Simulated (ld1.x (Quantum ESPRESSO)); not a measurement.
# Pseudopotential generation for fluorine: PAW, PBEsol

Do these settings give a usable potential? It is generated, then checked for transferability, scattering, ghosts and hardness.

Method: ld1.x (Quantum ESPRESSO) 7.5, PBEsol, scalar-relativistic.

**1. The design**

Typed settings, in words:

| Property | Result |
| --- | --- |
| element | fluorine (F, Z = 9) |
| type | PAW |
| frozen core | [He] |
| valence charge | 7 |
| reference configuration | 2s2 2p5 |
| partial waves | 2s (bound): rcut 0.45, rcutus 0.60 bohr; 2s channel at -1.45 Ry: rcut 0.45, rcutus 0.60 bohr; 2p (bound): rcut 1.75, rcutus 2.00 bohr; 2p channel at 0.25 Ry: rcut 1.75, rcutus 2.00 bohr |
| local potential | all-electron potential smoothed inside 0.65 bohr (lloc = -1) |
| core correction | Bessel-smoothed model core inside 0.40 bohr |
| augmentation charge | BESSEL, radius 0.40 bohr |

An earlier all-electron run gives the scale for the radii.

All-electron outer shells of the reference configuration (PBEsol, scalar-relativistic, ld1.x):

```
shell  level (eV)  outermost node (bohr)  outermost maximum (bohr)
   1s     -661.16                      –                      0.11
   2s      -29.72                   0.24                      0.76
   2p      -11.05                      –                      0.71
```

**2. Generating the potential**

Contents of F.in:

```
 &input
   title='F', zed=9., rel=1, dft='PBESOL', iswitch=3,
   config='[He] 2s2 2p5',
   nld=2, rlderiv=2.20, eminld=-4.0, emaxld=5.0, deld=0.02
 /
 &inputp
   pseudotype=3, lpaw=.true., tm=.true., lloc=-1, rcloc=0.65,
   nlcc=.true., new_core_ps=.true., rcore=0.40,
   which_augfun='BESSEL', rmatch_augfun=0.40,
   file_pseudopw='F.UPF', file_wfcaegen='ae.wfc', file_wfcncgen='nc.wfc', file_beta='beta', file_chi='chi', file_wfcusgen='us.wfc'
 /
4
2S  1  0   2.00   0.00  0.45  0.60  0.0
2S  1  0   0.00  -1.45  0.45  0.60  0.0
2P  2  1   5.00   0.00  1.75  2.00  0.0
2P  2  1   0.00   0.25  1.75  2.00  0.0
 &test
   configts(1)='2s2 2p5'
 /
```

The run is started by

```sh
$ ld1.x < F.in > F.out
```

Output in F.out (without the banner and most projector matrices):

```text
     Program LD1 v.7.5
     --------------------------- All-electron run ----------------------------

     F
     scalar relativistic calculation

     atomic number is  9.00
     dft =PBESOL   lsd =0 sic =0 latt =0  beta=0.20 tr2=1.0E-14
     Exchange-correlation= PBESOL
                           (   1   4  10   8   0   0   0)
     mesh =1105 r(mesh) =  99.76081 a.u. xmin = -7.00 dx = 0.01250
     1 Ry =  13.60569312 eV, c = 137.03599908

     n l     nl                  e(Ry)          e(Ha)          e(eV)
     1 0     1S 1( 2.00)       -48.5945       -24.2973      -661.1624
     2 0     2S 1( 2.00)        -2.1844        -1.0922       -29.7204
     2 1     2P 1( 5.00)        -0.8123        -0.4061       -11.0517

     final scf error:  4.9E-15 reached in  22 iterations

     Etot =    -198.896219 Ry,     -99.448109 Ha,   -2706.120913 eV

     Ekin =     198.653027 Ry,      99.326514 Ha,    2702.812129 eV
     Encl =    -476.966171 Ry,    -238.483086 Ha,   -6489.455357 eV
     Eh   =      99.223089 Ry,      49.611545 Ha,    1349.998902 eV
     Exc  =     -19.806164 Ry,      -9.903082 Ha,    -269.476588 eV

     normalization and overlap integrals

     s(1S/1S) =  1.000000  <r> =   0.1767  <r2> =    0.0421  r(max) =   0.1139
     s(2S/2S) =  1.000000  <r> =   1.0060  <r2> =    1.2343  r(max) =   0.7617
     s(2P/2P) =  1.000000  <r> =   1.1047  <r2> =    1.6352  r(max) =   0.7066

     ------------------------ End of All-electron run ------------------------

     --------------------- Generating PAW atomic setup --------------------

      Generating local potential from pseudized AE potential:
      Matching radius rcloc =   0.6500

      Local pseudo, rcloc= 0.656 Estimated cut-off energy=    56.01 Ry

      Computing core charge for nlcc:

       r > 0.40 : true rho core
      Core charge pseudized with two Bessel functions
      Integrated core pseudo-charge :   0.85
      Wfc-us  2S rcutus= 0.593  Estimated cut-off energy=   118.68 Ry
      Wfc-us  2S rcutus= 0.593  Estimated cut-off energy=   119.62 Ry
      Wfc-us  2P rcutus= 2.019  Estimated cut-off energy=    20.04 Ry
      Wfc-us  2P rcutus= 2.019  Estimated cut-off energy=    38.39 Ry

     Required augmentation: BESSEL   radius:    0.400000
     Suggested rho cutoff for augmentation: 336.11 Ry

     Estimated PAW energy =  -58.468200 Ryd

     The PAW screened D coefficients
     1.77653     2.19143     0.00000     0.00000
     2.19143     2.70283     0.00000     0.00000
     0.00000     0.00000    -0.83648    -0.17670
     0.00000     0.00000    -0.17670    -0.68695

     The PAW descreened D coefficients (US)
     3.00799     3.65433     0.00000     0.00000
     3.65433     4.44110     0.00000     0.00000
     0.00000     0.00000    20.92455     4.42431
     0.00000     0.00000     4.42431    -7.81332

     ------------------- End of pseudopotential generation -------------------

     [... the all-electron block is printed once more ...]


     Computing logarithmic derivative in   2.19031
     Computing logarithmic derivative in   2.19031
     Computing the partial wave expansion
     R is outside the sphere for l=    0 j= 0.00
     R is outside the sphere for l=    0 j= 0.00
     R is outside the sphere for l=    1 j= 0.00
     R is outside the sphere for l=    1 j= 0.00

     ---------------------- Testing the pseudopotential ----------------------

     F
     scalar relativistic calculation

     atomic number is  9.00   valence charge is  7.00
     dft = SLA  PW   PSX  PSC   lsd =0 sic =0 latt =0  beta=0.20 tr2=1.0E-14
     mesh =1105 r(mesh) =  99.76081 xmin = -7.00 dx = 0.01250

     n l     nl             e AE (Ry)        e PS (Ry)    De AE-PS (Ry)
     1 0     2S   1( 2.00)       -2.18441       -2.18447        0.00006
     2 1     2P   1( 5.00)       -0.81228       -0.81228       -0.00000

     eps = 9.0E-16  iter = 12

     Etot =    -198.896219 Ry,     -99.448109 Ha,   -2706.120913 eV
     Etotps =   -58.468329 Ry,     -29.234165 Ha,    -795.502145 eV

     Ekin =      50.294456 Ry,      25.147228 Ha,     684.290933 eV
     Encl =    -131.371510 Ry,     -65.685755 Ha,   -1787.400444 eV
     Ehrt =      42.414890 Ry,      21.207445 Ha,     577.083973 eV
     Ecxc =     -19.806165 Ry,      -9.903083 Ha,    -269.476607 eV
     (Ecc =      -2.301251 Ry,      -1.150626 Ha,     -31.310121 eV)

     ---------------------- End of pseudopotential test ----------------------
```

Wall time 0.56 s (1 thread, shared host). (Generation and the later configuration tests together.)

All-electron and pseudo partial waves u(r) = r·R(r), from the program's wave files:

```csv
r (bohr),2s AE,2s PS
0.100,-0.4485,0.1011
0.200,-0.1764,0.2353
0.300,0.2251,0.4147
0.400,0.5679,0.6208
0.500,0.8078,0.8131
0.600,0.9496,0.9496
0.700,1.0134,1.0134
0.800,1.0212,1.0212
0.900,0.9913,0.9913
1.000,0.9381,0.9381
1.100,0.8716,0.8716
1.200,0.7990,0.7990
1.300,0.7250,0.7250
1.400,0.6527,0.6527
1.500,0.5840,0.5840
1.600,0.5198,0.5198
1.700,0.4609,0.4609
1.800,0.4072,0.4072
1.900,0.3588,0.3588
2.000,0.3153,0.3153
2.100,0.2766,0.2766
2.200,0.2422,0.2422
2.300,0.2119,0.2119
2.400,0.1850,0.1850
2.500,0.1614,0.1614
2.600,0.1407,0.1407
```

**3. Testing the new file in other configurations**

Contents of F.test.in:

```
 &input
   title='F', zed=9., rel=1, dft='PBESOL', iswitch=2,
   config='[He] 2s2 2p5'
 /
 &test
   file_pseudo='F.UPF', nconf=8,
   configts(1)='2s2 2p5',
   configts(2)='2s2 2p4',
   configts(3)='2s2 2p3',
   configts(4)='2s2 2p2',
   configts(5)='2s1 2p5',
   configts(6)='2s2 2p5.3',
   configts(7)='2s2 2p1',
   configts(8)='2s1 2p6'
 /
```

The run is started by

```sh
$ ld1.x < F.test.in > F.test.out
```

F.test.out, the pseudopotential blocks:

```text
     ---------------------- Testing the pseudopotential ----------------------

     F
     scalar relativistic calculation

     atomic number is  9.00   valence charge is  7.00
     dft =SLA  PW   PSX  PSC   lsd =0 sic =0 latt =0  beta=0.20 tr2=1.0E-14
     mesh =1105 r(mesh) =  99.76081 xmin = -7.00 dx = 0.01250

     n l     nl             e AE (Ry)        e PS (Ry)    De AE-PS (Ry)
     1 0     2S   1( 2.00)       -2.18441       -2.18447        0.00006
     2 1     2P   1( 5.00)       -0.81228       -0.81228       -0.00000

     eps = 4.6E-15  iter = 12

     Etot =    -198.896219 Ry,     -99.448109 Ha,   -2706.120914 eV
     Etotps =   -58.468329 Ry,     -29.234165 Ha,    -795.502144 eV

     Ekin =      50.294456 Ry,      25.147228 Ha,     684.290936 eV
     Encl =    -131.371510 Ry,     -65.685755 Ha,   -1787.400444 eV
     Ehrt =      42.414890 Ry,      21.207445 Ha,     577.083972 eV
     Ecxc =     -19.806165 Ry,      -9.903083 Ha,    -269.476608 eV
     (Ecc =      -2.301251 Ry,      -1.150626 Ha,     -31.310121 eV)

     ---------------------- End of pseudopotential test ----------------------
```

7 tests gave no usable energy difference (2s2 2p4; 2s2 2p3; 2s2 2p2; 2s1 2p5; others); the test run stopped with "negative rho".

**4. Logarithmic derivatives**

Taken from the files of the generation run. The phase is arctan(r·u′/u) with u = r·R, unwrapped, with energies in Ry. A pole is an energy at which the radial function vanishes at the test radius. The pseudo phase is shifted by a multiple of π to meet the all-electron one at the reference energy. Levels narrower than the energy grid can be missing from the poles. Left out: p, where the overlap operator is not positive , so their phases aren't trusted. The last column is the largest difference on the grid between −1 and +1 Ry.

| channel | radius (bohr) | reference (Ry) | poles AE | poles PS | window around the reference with phases within 0.05 rad (Ry) | largest difference near zero (rad) |
| --- | --- | --- | --- | --- | --- | --- |
| s | 2.19 | -2.18 | -2.00 | -2.00, 2.42 | below 1.4 | 0.009 |

Phases (rad) along the scan:

```csv
E (Ry),s AE,s PS
-4.00,1.310,1.310
-3.52,1.277,1.277
-3.04,1.215,1.215
-2.56,0.973,0.973
-2.08,-1.481,-1.481
-1.60,-1.744,-1.744
-1.12,-1.827,-1.827
-0.64,-1.894,-1.895
-0.16,-1.973,-1.974
0.32,-2.087,-2.090
0.80,-2.282,-2.290
1.28,-2.671,-2.705
1.76,-3.369,-3.472
2.24,-3.977,-4.192
2.72,-4.284,-7.283
3.20,-4.442,-7.550
3.68,-4.536,-7.661
4.16,-4.599,-7.730
4.64,-4.646,-7.779
```

**5. Cutoff and ghost test in a Bessel basis**

This step uses the generator's waves and projectors in a separate script. Basis: spherical Bessel functions vanishing at 20 bohr, q² up to the cutoff; potential fixed at the reference.

No cutoffs are read. The overlap operator is not positive in p (lowest eigenvalue -1.616), so the test is not defined there. The ghost test is not conclusive.

**6. Results**

```
                                                quantity                        value
                                                 cutoffs               not determined
                                            bound ghosts               not determined
                                     configuration tests  no usable energy difference
largest phase difference near zero energy, channels read                    0.009 rad
         lowest eigenvalue of the overlap (Bessel basis)                   -1.616 (p)
```

What this shows: The overlap operator is not positive definite in p, so a plane-wave run would break down once the basis is large enough. The test run broke off, so later configurations gave nothing; no test gave an energy difference. No cutoffs are read. Ghosts could not be judged. Near zero energy the phases of the channels with partial waves that could be evaluated agree within 0.009 rad. These are tests on the free atom; a crystal test is still owed.
